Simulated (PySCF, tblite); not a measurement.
# C6H13ClGeO: geometry, infrared bands and NMR shifts

What infrared bands and NMR shifts should C6H13ClGeO (`ClC[C@H]1CCCC[O][GeH2]1`) show?

Programs: tblite 0.8.0 and PySCF 2.14.0, with density-fitted response routines of our own. Each step states its level of theory. These are calculated values for one molecule in the gas phase, unless marked as measured. Atoms count from 0, in the outputs and in this text.

### Step 1. Starting geometry

22 atoms, charge 0, multiplicity 1; geometry from: force field or distance geometry start.

Bonds of the start (Å): Cl0–C1 1.78, C1–C2 1.51, C2–C3 1.50, C3–C4 1.50, C4–C5 1.53, C5–C6 1.51, C6–O7 1.37, O7–Ge8 1.76, Ge8–C2 1.91, C1–H9 1.11, C1–H10 1.11, C2–H11 1.13, C3–H12 1.13, C3–H13 1.10, C4–H14 1.11, C4–H15 1.12, C5–H16 1.11, C5–H17 1.11, C6–H18 1.13, C6–H19 1.13, Ge8–H20 1.57, Ge8–H21 1.55.

### Step 2. Relaxing the molecule with GFN2-xTB

Job settings and geometry (Å):

```
{"job": {"kind": "relax", "xc": "GFN2-xTB", "basis": "xTB"}, "charge": 0, "multiplicity": 1}
Cl     1.986600    -0.431700     2.042000
C      2.447800    -0.210000     0.341700
C      1.264700    -0.025000    -0.570600
C      0.322100    -1.187000    -0.548400
C     -0.743400    -1.112100     0.503600
C     -2.010900    -0.529800    -0.128900
C     -2.016000     0.935200     0.244200
O     -1.288700     1.748200    -0.576700
Ge     0.460300     1.696500    -0.351200
H      3.066600    -1.086100     0.063100
H      3.099700     0.685800     0.291200
H      1.715600    -0.056100    -1.602500
H      0.964500    -2.098100    -0.390800
H     -0.101000    -1.280100    -1.560300
H     -0.473300    -0.426200     1.327100
H     -0.983000    -2.151600     0.844700
H     -2.904000    -1.051200     0.276300
H     -1.970100    -0.696100    -1.224900
H     -3.084100     1.293000     0.184500
H     -1.760200     1.045000     1.337600
H      1.043800     2.629700    -1.473600
H      0.952500     2.327200     0.971000
```

On the command line:

```
OMP_NUM_THREADS=1 python probes_run.py task.json out
```

The driver reads the jobs from task.json and runs them one after another.

What it wrote:

```text
step      E/eV     max force
  0    -816.64060    3.005
  1    -816.94357    1.152
  2    -817.03137    0.717
  3    -817.09474    0.492
  4    -817.13747    0.695
  5    -817.17493    0.511
  6    -817.19961    0.352
  7    -817.22116    0.315
  8    -817.23852    0.354
  9    -817.25256    0.313
 10    -817.26498    0.222
 11    -817.27607    0.249
 12    -817.28541    0.288
 13    -817.29255    0.230
 14    -817.29677    0.137
 15    -817.29979    0.133
 16    -817.30282    0.166
 17    -817.30557    0.182
 18    -817.30787    0.130
 19    -817.30994    0.152
 20    -817.31225    0.145
 21    -817.31490    0.156
 22    -817.31737    0.132
 23    -817.31923    0.102
 24    -817.32077    0.104
 25    -817.32236    0.134
 26    -817.32393    0.129
 27    -817.32516    0.085
 28    -817.32604    0.070
 29    -817.32682    0.073
 30    -817.32769    0.092
 31    -817.32861    0.098
 32    -817.32954    0.084
 33    -817.33048    0.065
 34    -817.33142    0.073
 35    -817.33224    0.056
 36    -817.33282    0.049
 37    -817.33328    0.043
 38    -817.33371    0.065
 39    -817.33410    0.067
 40    -817.33444    0.049
 41    -817.33476    0.047
 42    -817.33519    0.066
 43    -817.33579    0.073
 44    -817.33654    0.066
 45    -817.33731    0.063
 46    -817.33802    0.075
 47    -817.33874    0.082
 48    -817.33948    0.075
 49    -817.34016    0.067
 50    -817.34073    0.052
 51    -817.34123    0.041
 52    -817.34168    0.046
 53    -817.34208    0.041
 54    -817.34244    0.037
 55    -817.34280    0.044
 56    -817.34318    0.040
 57    -817.34351    0.044
 58    -817.34383    0.045
 59    -817.34415    0.046
 60    -817.34467    0.048
 61    -817.34509    0.051
 62    -817.34568    0.056
 63    -817.34615    0.057
 64    -817.34663    0.051
 65    -817.34707    0.043
 66    -817.34745    0.039
 67    -817.34772    0.031
 68    -817.34792    0.035
 69    -817.34815    0.035
 70    -817.34843    0.040
 71    -817.34872    0.035
 72    -817.34898    0.031
 73    -817.34922    0.032
 74    -817.34949    0.034
 75    -817.34978    0.034
 76    -817.35003    0.029
 77    -817.35021    0.025
 78    -817.35033    0.024
 79    -817.35044    0.023
 80    -817.35054    0.026
 81    -817.35064    0.020
 82    -817.35073    0.017
 83    -817.35078    0.017
 84    -817.35085    0.020
 85    -817.35093    0.022
 86    -817.35104    0.023
 87    -817.35118    0.026
 88    -817.35134    0.026
 89    -817.35150    0.025
 90    -817.35168    0.034
 91    -817.35189    0.038
 92    -817.35211    0.033
 93    -817.35235    0.038
 94    -817.35264    0.040
 95    -817.35305    0.048
 96    -817.35369    0.059
 97    -817.35455    0.075
 98    -817.35551    0.079
 99    -817.35638    0.070
100    -817.35718    0.071
101    -817.35807    0.087
102    -817.35921    0.100
103    -817.36069    0.116
104    -817.36252    0.113
105    -817.36451    0.130
106    -817.35962    0.330
107    -817.36841    0.162
108    -817.36995    0.162
109    -817.37533    0.125
110    -817.38247    0.231
111    -817.38960    0.142
112    -817.39588    0.132
113    -817.39951    0.211
114    -817.40457    0.155
115    -817.40717    0.118
116    -817.41392    0.146
117    -817.41625    0.145
118    -817.41882    0.154
119    -817.42035    0.080
120    -817.42128    0.071
121    -817.42194    0.057
122    -817.42287    0.056
123    -817.42337    0.047
124    -817.42384    0.038
125    -817.42410    0.033
126    -817.42432    0.028
127    -817.42447    0.028
128    -817.42457    0.022
129    -817.42463    0.016
130    -817.42468    0.021
131    -817.42473    0.018
132    -817.42478    0.016
133    -817.42482    0.013
134    -817.42486    0.012
135    -817.42488    0.011
136    -817.42489    0.009
```

Along the way: (not every step is listed)

```
step  energy from step 0 (eV)  largest force (eV/Å)
   0                   0.0000                3.0054
   1                  -0.3030                1.1523
   2                  -0.3908                0.7171
   3                  -0.4541                0.4917
   4                  -0.4969                0.6952
   5                  -0.5343                0.5112
   6                  -0.5590                0.3523
   7                  -0.5806                0.3152
   8                  -0.5979                0.3539
  20                  -0.6716                0.1452
  32                  -0.6889                0.0839
  44                  -0.6959                0.0663
  56                  -0.7026                0.0401
  68                  -0.7073                0.0351
  80                  -0.7099                0.0260
  92                  -0.7115                0.0325
 104                  -0.7219                0.1128
 116                  -0.7733                0.1462
 128                  -0.7840                0.0225
 131                  -0.7841                0.0184
 132                  -0.7842                0.0161
 133                  -0.7842                0.0130
 134                  -0.7843                0.0122
 135                  -0.7843                0.0107
 136                  -0.7843                0.0091
```

Close pairs (by a distance rule), those that changed most:

```
   bond  before (Å)  after (Å)  change (Å)
 C2–Ge8       1.913      2.018      +0.105
Ge8–H20       1.572      1.507      -0.065
  C6–O7       1.365      1.410      +0.045
  C2–C3       1.496      1.533      +0.036
  C3–C4       1.499      1.533      +0.034
 C6–H19       1.128      1.094      -0.034
 C6–H18       1.128      1.096      -0.032
 C2–H11       1.127      1.095      -0.031
```

The final coordinates are the input of the step that follows.

### Step 3. Harmonic vibrations with GFN2-xTB

Job settings and geometry (Å):

```
{"job": {"kind": "ir", "xc": "GFN2-xTB", "basis": "xTB"}, "charge": 0, "multiplicity": 1}
Cl     1.335112     0.562125     2.091214
C      2.176154    -0.197459     0.719811
C      1.404876     0.007921    -0.571592
C      0.407400    -1.116537    -0.871275
C     -0.675977    -1.389681     0.178864
C     -1.948439    -0.546053     0.060174
C     -1.836479     0.886037     0.579048
O     -1.166312     1.740346    -0.320328
Ge     0.546439     1.832411    -0.640886
H      2.298181    -1.254398     0.961901
H      3.153734     0.281720     0.672255
H      2.141978    -0.018770    -1.381481
H      0.983818    -2.038154    -1.008089
H     -0.077065    -0.894598    -1.827272
H     -0.266601    -1.284784     1.183666
H     -0.976289    -2.435284     0.064368
H     -2.736491    -1.038177     0.635303
H     -2.265864    -0.506423    -0.984224
H     -2.842835     1.307046     0.686001
H     -1.361446     0.888421     1.564804
H      0.484675     2.373501    -2.045774
H      1.211023     2.860173     0.252665
```

What it wrote:

```text
mode    cm-1     km/mol
  1      63.1      1.74
  2      98.9      2.82
  3     106.2      2.37
  4     141.4      3.27
  5     202.9      2.08
  6     231.9     12.49
  7     243.9      1.04
  8     299.7      1.72
  9     334.2      2.68
 10     379.2      5.71
 11     466.5     23.18
 12     481.0     28.06
 13     486.8     70.49
 14     510.2     65.30
 15     593.7     22.78
 16     605.4     23.06
 17     697.3    179.40
 18     724.9     38.59
 19     793.6      3.01
 20     830.5    219.42
 21     863.6      3.52
 22     868.4      2.08
 23     912.7      7.12
 24     951.8      6.92
 25     966.7     11.69
 26    1021.4     20.73
 27    1062.1     41.56
 28    1107.5     15.97
 29    1109.8     13.92
 30    1119.6     27.48
 31    1165.3      6.40
 32    1169.9      5.82
 33    1193.5      1.88
 34    1246.9      6.79
 35    1251.1     11.12
 36    1261.2      2.67
 37    1280.7      2.25
 38    1295.9      0.71
 39    1338.8     11.25
 40    1352.9      1.97
 41    1359.3      4.02
 42    1369.1      0.79
 43    1441.0      2.91
 44    1466.5      1.05
 45    1477.8      1.71
 46    1484.3      2.59
 47    1490.8     11.99
 48    1866.0    311.08
 49    1968.0    526.09
 50    2909.7     30.13
 51    2911.3     45.76
 52    2926.0     46.35
 53    2929.8     44.41
 54    2948.8     17.77
 55    2957.9     64.69
 56    2965.4     13.67
 57    2970.5     60.09
 58    2980.3     39.46
 59    2982.3     17.41
 60    3010.9     47.41
```

The strongest bands and the atoms that carry them (share of the mass-weighted mode):

```
cm⁻¹  km/mol                                 atoms
 487    70.5  H20 25 %, H21 20 %, C3 16 %, C2 11 %
 510    65.3            O7 40 %, C6 18 %, Ge8 18 %
 697   179.4           H20 52 %, H21 20 %, C1 14 %
 830   219.4                    H21 48 %, H20 42 %
1866   311.1                              H21 92 %
1968   526.1                              H20 92 %
2958    64.7                    H15 64 %, H16 10 %
2970    60.1                    H16 64 %, H17 17 %
```

### Step 4. Shielding tensors: PBE0/pcSseg-1

Same as in step 3 but for these lines:

```diff
@@ -1,2 +1,2 @@
-{"job": {"kind": "ir", "xc": "GFN2-xTB", "basis": "xTB"}, "charge": 0, "multiplicity": 1}
+{"job": {"kind": "nmr", "xc": "PBE0", "basis": "pcSseg-1"}, "charge": 0, "multiplicity": 1}
 Cl     1.335112     0.562125     2.091214
```

Method: GIAO PBE0/pcSseg-1 NMR shielding, non-relativistic, gas phase.

What it wrote:

```text
coarse grid: 82128 points
cycle   1  E = -2847.6874876845  dE =  4.040e-01  |g| = 1.124e+00  |ddm| = 4.264e+00
cycle   2  E = -2847.4427894613  dE =  2.447e-01  |g| = 1.576e+00  |ddm| = 1.954e+00
cycle   3  E = -2847.8228143156  dE = -3.800e-01  |g| = 2.932e-01  |ddm| = 1.508e+00
cycle   4  E = -2847.8375109868  dE = -1.470e-02  |g| = 7.861e-02  |ddm| = 2.617e-01
cycle   5  E = -2847.8383434786  dE = -8.325e-04  |g| = 1.639e-02  |ddm| = 7.154e-02
cycle   6  E = -2847.8383991691  dE = -5.569e-05  |g| = 5.570e-03  |ddm| = 2.130e-02
cycle   7  E = -2847.8384059335  dE = -6.764e-06  |g| = 1.290e-03  |ddm| = 6.414e-03
final grid: 173080 points
cycle   8  E = -2847.8385010616  dE =  1.704e-07  |g| = 1.686e-03  |ddm| = 4.102e-03
cycle   9  E = -2847.8385003024  dE =  7.592e-07  |g| = 2.424e-03  |ddm| = 3.950e-03
cycle  10  E = -2847.8385017653  dE = -1.463e-06  |g| = 1.315e-04  |ddm| = 2.363e-03
cycle  11  E = -2847.8385017684  dE = -3.152e-09  |g| = 2.370e-05  |ddm| = 1.466e-04
cycle  12  E = -2847.8385017685  dE = -6.912e-11  |g| = 3.229e-06  |ddm| = 1.598e-05
converged SCF energy = -2847.8385017685

GIAO shielding tensors (ppm)
atom      isotropic    diamagn.    paramagn.     s11        s22        s33       span
  0 Cl     785.638    1148.117    -362.479    571.670    812.090    973.154    401.484
  1 C      134.214     245.949    -111.734    104.110    141.203    157.330     53.220
  2 C      144.742     250.364    -105.622    128.999    146.800    158.426     29.427
  3 C      148.346     245.628     -97.282    142.047    148.012    154.979     12.931
  4 C      159.245     246.542     -87.297    152.018    158.106    167.611     15.594
  5 C      145.600     246.974    -101.375    138.194    145.815    152.789     14.595
  6 C      115.703     241.586    -125.882     86.989    106.314    153.808     66.819
  7 O      311.480     401.744     -90.263    247.099    304.681    382.660    135.561
  8 Ge    1352.209    2753.353   -1401.144   1203.099   1303.619   1549.909    346.810
  9 H       28.116      29.396      -1.280     23.124     26.900     34.325     11.200
 10 H       27.748      29.066      -1.318     21.500     26.829     34.915     13.415
 11 H       29.602      31.661      -2.059     25.563     27.103     36.139     10.576
 12 H       29.552      30.850      -1.298     23.484     28.472     36.699     13.215
 13 H       29.907      31.306      -1.399     26.503     27.767     35.450      8.947
 14 H       29.523      30.833      -1.311     24.811     30.277     33.480      8.668
 15 H       29.914      30.219      -0.304     23.504     28.642     37.598     14.095
 16 H       29.901      29.293       0.607     24.349     28.311     37.043     12.693
 17 H       30.246      30.142       0.104     26.732     28.262     35.743      9.010
 18 H       27.464      27.536      -0.072     21.479     26.980     33.934     12.456
 19 H       27.411      29.326      -1.916     24.408     26.857     30.966      6.558
 20 H       26.914      28.774      -1.860     19.598     21.967     39.176     19.579
 21 H       25.862      28.321      -2.459     19.075     22.105     36.407     17.332
```

It took 93 s on 1 thread of Arm Neoverse V1, shared host; peak memory 1.2 GiB.

Shifts follow as δ = σ(reference) − σ, with reference shieldings (ppm) from runs at the same level and on the same kind of geometry: ¹H TMS 31.72, ¹³C TMS 186.9, ¹⁷O H2O 336.1, ⁷³Ge GeMe4 1331, ³⁵Cl HCl 950. The references are single molecules in the gas phase, so shifts against H2O, NH3, PH3, H3PO4 or CFCl3 are not on the usual liquid scales and can be off by tens of ppm.

```
atoms                                                   environment  σ (ppm)  δ (ppm)
   C6                                           sp3 CH2 bonded to O    115.7     71.2
   C1                                          sp3 CH2 bonded to Cl    134.2     52.7
   C2                                           sp3 CH bonded to Ge    144.7     42.2
   C5                                             sp3 CH2 in a ring    145.6     41.3
   C3                                             sp3 CH2 in a ring    148.3     38.6
   C4                                             sp3 CH2 in a ring    159.2     27.7
  H21  hydrogen on a germanium bonded to C, O, in a 7-membered ring    25.86     5.85
  H20  hydrogen on a germanium bonded to C, O, in a 7-membered ring    26.91     4.80
  H19                            hydrogen on an sp3 CH2 bonded to O    27.41     4.31
  H18                            hydrogen on an sp3 CH2 bonded to O    27.46     4.25
  H10                           hydrogen on an sp3 CH2 bonded to Cl    27.75     3.97
   H9                           hydrogen on an sp3 CH2 bonded to Cl    28.12     3.60
  H14                              hydrogen on an sp3 CH2 in a ring    29.52     2.19
  H12                              hydrogen on an sp3 CH2 in a ring    29.55     2.17
  H11                            hydrogen on an sp3 CH bonded to Ge    29.60     2.11
  H16                              hydrogen on an sp3 CH2 in a ring    29.90     1.82
  H13                              hydrogen on an sp3 CH2 in a ring    29.91     1.81
  H15                              hydrogen on an sp3 CH2 in a ring    29.91     1.80
  H17                              hydrogen on an sp3 CH2 in a ring    30.25     1.47
  Cl0                                          chlorine bonded to C      786      164
   O7                  oxygen bonded to C, Ge, in a 7-membered ring    311.5     24.6
  Ge8           germanium bonded to C, O, 2 H, in a 7-membered ring     1352      -21
```

Charges from the same density, by scheme (e):

```
atoms  Mulliken    IAO  Hirshfeld  ESP fit
  Cl0     -0.16  -0.10      -0.01    -0.12
   C1     -0.10  -0.24      -0.03    -0.44
   C2     -0.59  -0.36      -0.11     0.21
   C3     -0.17  -0.25      -0.07    -0.34
   C4     -0.24  -0.26      -0.08     0.12
   C5     -0.25  -0.27      -0.08    -0.17
   C6      0.11  -0.04      -0.01    -0.03
   O7     -0.73  -0.62      -0.25    -0.37
  Ge8      0.75   0.82       0.38     0.35
```

Mayer bond orders: Cl0–C1 0.96, C1–C2 0.99, C2–C3 1.03, C3–C4 1.02, C4–C5 1.04, C5–C6 1.03, C6–O7 0.91, O7–Ge8 0.84, Ge8–C2 0.82.

Ring of atoms C2, C3, C4, C5, C6, O7, Ge8: NICS(0) -2.2, NICS(1) -1.6, NICS(1)zz 0.6 ppm (means of both faces).

The fields below are evaluated on a grid from the run's orbitals.

Frontier orbitals at PBE0/pcSseg-1, with the share of their density that lies nearest to each atom:

```
orbital  energy (eV)                                    lies on
   HOMO        -7.36                  O7 53 %; H21 10 %; C5 8 %
   LUMO         0.56  Cl0 31 %; C1 21 %; H9, H10 about 8 % each
```

ELF in a plane through or near 6 of the atoms.

Ten even steps from ' ' (0.00) to '@' (1.00):
```
                                                        
                                                        
                  --++++::                              
              ..%%@@@@@@%%..                            
              ++@@@@@@@@@@..  ..::..                    
              ++@@@@@@@@%%::..==++::  ..**%%++          
                ::**%%##==::--++==----%%@@@@@@++        
                    ..::......::==----@@@@@@@@**        
        ++%%##++..    ....    ..==::::**##**--          
      --@@@@@@@@****++::        ::##%%++..              
      --@@@@@@@@----##--      ..::++++##%%%%##::        
        --++++++++**++..  ..**##****++@@@@@@@@##        
            ::**@@@@++    ==%%++====::##@@@@@@++        
            --##@@%%--    ..==**##**..  ::--::          
              ..::..        ::##@@@@++                  
                              ++%%%%==                  
                              ..::::                    
                                                        
                                                        
                                                        
```
The map spans 11.4 Å across and 10.7 Å up, centred on the molecule. Atoms in the plane (x, y in Å): C1 (-2.1, -0.4), C6 (1.8, 1.0), H10 (-3.1, 0.0), H16 (2.8, -0.8), H18 (2.8, 1.5), H21 (-1.4, 2.7).

log10 of the density (e/Å³) in the same plane.

Ten even steps from ' ' (-4.0) to '@' (0.9):
```
                                                        
                ....::::....                            
            ....::--------::::..                        
          ..::--==++++++++==------::::......            
          ..::--++**####**++========----::::::..        
          ..--==++##%%####**++******++++++====::..      
        ..::----++**####******############**++==::      
      ..::--======++**********####%%%%%%%%##**==::      
    ..::==++**************++++**##@@@@%%##**++--::      
    ::--++**##%%%%%%####**++++++##%%%%##****==--::      
    ::--++**%%%%%%@@%%##**++++**####%%%%##**++==::..    
    ..--==++**##%%%%##******##%%%%####%%%%%%**==--..    
      ::--==++**####**++++##%%%%%%##****##**++==::..    
        ::--==++****++++++**########**++====--::..      
          ..----======--====++**##**++==--::....        
            ....::::::::::--==++++++==--....            
                  ........::--------::..                
                            ..........                  
                                                        
                                                        
```
The map spans 11.4 Å across and 10.7 Å up, centred on the molecule. Atoms in the plane (x, y in Å): C1 (-2.1, -0.4), C6 (1.8, 1.0), H10 (-3.1, 0.0), H16 (2.8, -0.8), H18 (2.8, 1.5), H21 (-1.4, 2.7).

On the surface of density 0.002 e/bohr³ the electrostatic potential runs from -1.54 V near O7 to 1.13 V near H10.

### Step 5. Outcome

```
                                 quantity                                                                             value
strongest single infrared mode (GFN2-xTB)                                                             1968 cm⁻¹, 526 km/mol
             zero-point energy (GFN2-xTB)                                                                    110.4 kcal/mol
   ¹³C shifts against TMS (PBE0/pcSseg-1)                                            71.2, 52.7, 42.2, 41.3, 38.6, 27.7 ppm
    ¹H shifts against TMS (PBE0/pcSseg-1)  5.85, 4.80, 4.31, 4.25, 3.97, 3.60, 2.19, 2.17, 2.11, 1.82, 1.81, 1.80, 1.47 ppm
  ³⁵Cl shifts against HCl (PBE0/pcSseg-1)                                                                           164 ppm
   ¹⁷O shifts against H2O (PBE0/pcSseg-1)                                                                          24.6 ppm
⁷³Ge shifts against GeMe4 (PBE0/pcSseg-1)                                                                           -21 ppm
    surface potential, least and greatest                                                                -1.54 V and 1.13 V
```

**Reading.** Relaxing lowered the energy by 0.784 eV in 136 steps; the close pair that moved most is C2–Ge8, from 1.913 to 2.018 Å. No mode is imaginary among the 60: a minimum at this level. The strongest single mode, at 1968 cm⁻¹, moves mainly H20. GFN2-xTB is a fitted tight-binding method: band positions and strengths are rough. Its intensities can rank the bands wrongly. At PBE0/pcSseg-1: Shielding is most anisotropic at Cl0 (span 401 ppm, paramagnetic term -362 ppm). Spin-orbit coupling is left out, which matters for shieldings and couplings at and beside the heavy atoms.
